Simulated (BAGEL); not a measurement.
**HF/6-31G(d) (density fitting with qzvpp-jkfit, spherical functions) run of CH3AlO2S (SMILES O[CH]1[S][Al]1[OH])**

Aim: the energy change on altering one bond length of CH3AlO2S at HF/6-31G* (density fitting with qzvpp-jkfit, spherical functions), from 2 runs. 

Program for the calculation: BAGEL 1.2.2.

1 further run of the same task is left out (set aside as unsound or not needed).

## 1. The molecule

The species is CH3AlO2S (8 atoms), meant as a singlet with charge 0. SMILES: `O[CH]1[S][Al]1[OH]`. Geometry: relaxed at PBE0-D4/def2-TZVP. This is one conformer, not always the lowest.

Bond lengths: O1–C2 1.376 Å, C2–Al4 1.913 Å, S3–Al4 2.106 Å, Al4–O5 1.678 Å, O1–H6 0.964 Å, C2–H7 1.090 Å, O5–H8 0.955 Å. Angles: O1–C2–Al4 121.2°, C2–Al4–S3 59.3°, C2–Al4–O5 149.7°, S3–Al4–O5 151.0°, O1–C2–H7 113.4°, Al4–C2–H7 123.4°, C2–O1–H6 109.7°, Al4–O5–H8 125.7°. A long bond or contact: C2–S3 1.996 Å.

## 2. The energy at HF/6-31G(d) (density fitting with qzvpp-jkfit, spherical functions)

Input file input.json:

```json
{ "bagel" : [

{
  "title" : "molecule",
  "basis" : "6-31gs.json",
  "df_basis" : "qzvpp-jkfit",
  "angstrom" : true,
  "geometry" : [
    { "atom" : "O", "xyz" : [      -0.016800,       1.792800,       0.704500 ] },
    { "atom" : "C", "xyz" : [       0.488300,       0.808600,      -0.113900 ] },
    { "atom" : "S", "xyz" : [       1.433800,      -0.664600,       0.845000 ] },
    { "atom" : "Al", "xyz" : [      -0.354900,      -0.904000,      -0.241400 ] },
    { "atom" : "O", "xyz" : [      -1.617000,      -1.859200,      -0.797900 ] },
    { "atom" : "H", "xyz" : [       0.695400,       2.375300,       0.990600 ] },
    { "atom" : "H", "xyz" : [       1.208900,       1.178900,      -0.843400 ] },
    { "atom" : "H", "xyz" : [      -1.745500,      -2.784800,      -0.599400 ] }
  ]
},

{ "title" : "hf" },

{ "title" : "print", "file" : "orbitals.molden", "orbitals" : true }

]}
```

The basis set 6-31G* is read from a file made from the Basis Set Exchange's data (not shown).

Started as:

```
$ BAGEL_NUM_THREADS=1 BAGEL input.json > input.out
```

What it wrote:

```text
* using 1 threads per process

  ===============================================================
  ===============================================================

  *** Geometry ***

  { "atom" : "O", "xyz" : [     -0.031747,      3.387901,      1.331312 ] },
  { "atom" : "C", "xyz" : [      0.922753,      1.528033,     -0.215240 ] },
  { "atom" : "S", "xyz" : [      2.709489,     -1.255912,      1.596819 ] },
  { "atom" : "Al", "xyz" : [     -0.670664,     -1.708312,     -0.456180 ] },
  { "atom" : "O", "xyz" : [     -3.055687,     -3.513379,     -1.507812 ] },
  { "atom" : "H", "xyz" : [      1.314116,      4.488666,      1.871963 ] },
  { "atom" : "H", "xyz" : [      2.284490,      2.227798,     -1.593795 ] },
  { "atom" : "H", "xyz" : [     -3.298517,     -5.262509,     -1.132702 ] },

  Number of auxiliary basis functions:      539

  Since a DF basis is specified, we compute 2- and 3-index integrals:
    o Being stored without compression. Storage requirement is 0.030 GB

  Number of basis functions:       84
  Number of electrons      :       54

    * METHOD: MOLECULE                             0.26

  *** RHF ***

  === Nuclear Repulsion ===
   261.9275040720

      * DIIS with orbital gradients will be used.

  === RHF iteration (6-31gs.json) ===
      0       -828.49427897          0.02251301           0.08
      1       -828.66300318          0.01504211           0.07
      2       -828.77264885          0.00158104           0.07
      3       -828.77478839          0.00038464           0.07
      4       -828.77493997          0.00012267           0.07
      5       -828.77495589          0.00004216           0.07
      6       -828.77495785          0.00001675           0.07
      7       -828.77495829          0.00000534           0.07
      8       -828.77495835          0.00000249           0.07
      9       -828.77495836          0.00000118           0.07
     10       -828.77495836          0.00000038           0.07
     11       -828.77495836          0.00000017           0.07
     12       -828.77495836          0.00000008           0.07
     13       -828.77495836          0.00000003           0.07
     14       -828.77495836          0.00000001           0.07
     15       -828.77495836          0.00000001           0.07
    * SCF iteration converged.

    * Permanent dipole moment:
           (    0.261840,     0.362463,     0.520405) a.u.

    * METHOD: HF                                   1.36

    * METHOD: PRINT                                0.01

  ===============================================================
```

Run time: 1.8 s. Hardware: 1 thread of Arm Neoverse V2, shared host; peak memory 0.13 GiB.

## 3. The distorted shape

Input file input.json:

```json
{ "bagel" : [

{
  "title" : "molecule",
  "basis" : "6-31gs.json",
  "df_basis" : "qzvpp-jkfit",
  "angstrom" : true,
  "geometry" : [
    { "atom" : "O", "xyz" : [   -0.377091,    1.607655,    1.069240 ] },
    { "atom" : "C", "xyz" : [    0.128009,    0.623455,    0.250840 ] },
    { "atom" : "S", "xyz" : [    1.073509,   -0.849745,    1.209740 ] },
    { "atom" : "Al", "xyz" : [   -0.715191,   -1.089145,    0.123340 ] },
    { "atom" : "O", "xyz" : [   -1.977291,   -2.044345,   -0.433160 ] },
    { "atom" : "H", "xyz" : [    0.335109,    2.190155,    1.355340 ] },
    { "atom" : "H", "xyz" : [    1.208900,    1.178900,   -0.843400 ] },
    { "atom" : "H", "xyz" : [   -2.105791,   -2.969945,   -0.234660 ] }
  ]
},
{ "title" : "hf" },
{ "title" : "print", "file" : "orbitals.molden", "orbitals" : true }

]}
```

The basis set 6-31G* is read from a file made from the Basis Set Exchange's data (not shown).

Started as:

```
$ BAGEL_NUM_THREADS=1 BAGEL input.json > input.out
```

What it wrote:

```text
* using 1 threads per process

  ===============================================================
  ===============================================================

  *** Geometry ***

  { "atom" : "O", "xyz" : [     -0.712599,      3.038028,      2.020571 ] },
  { "atom" : "C", "xyz" : [      0.241902,      1.178159,      0.474019 ] },
  { "atom" : "S", "xyz" : [      2.028638,     -1.605785,      2.286077 ] },
  { "atom" : "Al", "xyz" : [     -1.351515,     -2.058186,      0.233079 ] },
  { "atom" : "O", "xyz" : [     -3.736538,     -3.863252,     -0.818554 ] },
  { "atom" : "H", "xyz" : [      0.633264,      4.138793,      2.561221 ] },
  { "atom" : "H", "xyz" : [      2.284490,      2.227798,     -1.593795 ] },
  { "atom" : "H", "xyz" : [     -3.979368,     -5.612383,     -0.443443 ] },

  Number of auxiliary basis functions:      539

  Since a DF basis is specified, we compute 2- and 3-index integrals:
    o Being stored without compression. Storage requirement is 0.030 GB

  Number of basis functions:       84
  Number of electrons      :       54

    * METHOD: MOLECULE                             0.26

  *** RHF ***

  === Nuclear Repulsion ===
   259.6439934649

      * DIIS with orbital gradients will be used.

  === RHF iteration (6-31gs.json) ===
      0       -828.40409138          0.02256614           0.08
      1       -828.57274159          0.01540714           0.07
      2       -828.68787178          0.00164985           0.07
      3       -828.69071722          0.00043801           0.08
      4       -828.69098419          0.00016256           0.07
      5       -828.69103119          0.00006036           0.07
      6       -828.69103855          0.00002456           0.07
      7       -828.69103963          0.00000961           0.07
      8       -828.69103982          0.00000382           0.07
      9       -828.69103986          0.00000161           0.08
     10       -828.69103986          0.00000064           0.07
     11       -828.69103986          0.00000022           0.07
     12       -828.69103986          0.00000008           0.07
     13       -828.69103986          0.00000004           0.07
     14       -828.69103986          0.00000001           0.07
     15       -828.69103986          0.00000001           0.07
    * SCF iteration converged.

    * Permanent dipole moment:
           (    0.423807,     0.560852,     0.218241) a.u.

    * METHOD: HF                                   1.38

    * METHOD: PRINT                                0.01

  ===============================================================
```

It took 1.8 s on 1 thread of Arm Neoverse V2, shared host; peak memory 0.13 GiB.

## 4. Results

Level: HF/6-31G* (density fitting with qzvpp-jkfit, spherical functions).

| quantity | value |
| --- | --- |
| first shape: total energy | -828.77496 Eh |
| first shape: dipole moment | 1.74 D |
| first shape: HOMO energy | -9.42 eV |
| first shape: LUMO energy | 1.87 eV |
| first shape: HOMO–LUMO gap | 11.30 eV |
| distorted shape: total energy | -828.69104 Eh |
| distorted shape: dipole moment | 1.87 D |
| distorted shape: HOMO energy | -9.37 eV |
| distorted shape: LUMO energy | 1.75 eV |
| distorted shape: HOMO–LUMO gap | 11.12 eV |
| energy change with the C2–H7 bond stretched from 1.090 to 1.635 Å | 2.284 eV |

What this shows: With the C2–H7 bond stretched from 1.090 to 1.635 Å the energy rises by 2.28 eV (220 kJ/mol). The first shape isn't relaxed at this level, so the change isn't measured from a minimum.
